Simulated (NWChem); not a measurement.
```
          SMILES   formula       geometry optimised at
-  -------------  --------  --------------------------
A      FB1N=COC1  C2H3BFNO               PBE0/def2-SVP
B     NB1C=NC=N1   C2H4BN3  B3LYP/6-31G* (spherical d)
C  [SiH3]C=C(F)F  C2H4F2Si         PBE-D3(BJ)/def2-SVP
D     C(=CC)(F)F    C3H4F2         PBE-D3(BJ)/def2-SVP
```

Question: Rank by dipole moment, lowest first, as NWChem gives it at B97-D/6-31G*. Flexible species stand in one conformer each, which need not be the lowest.

Answer: C (0.61 D), D (1.24 D), A (2.28 D), B (3.65 D)
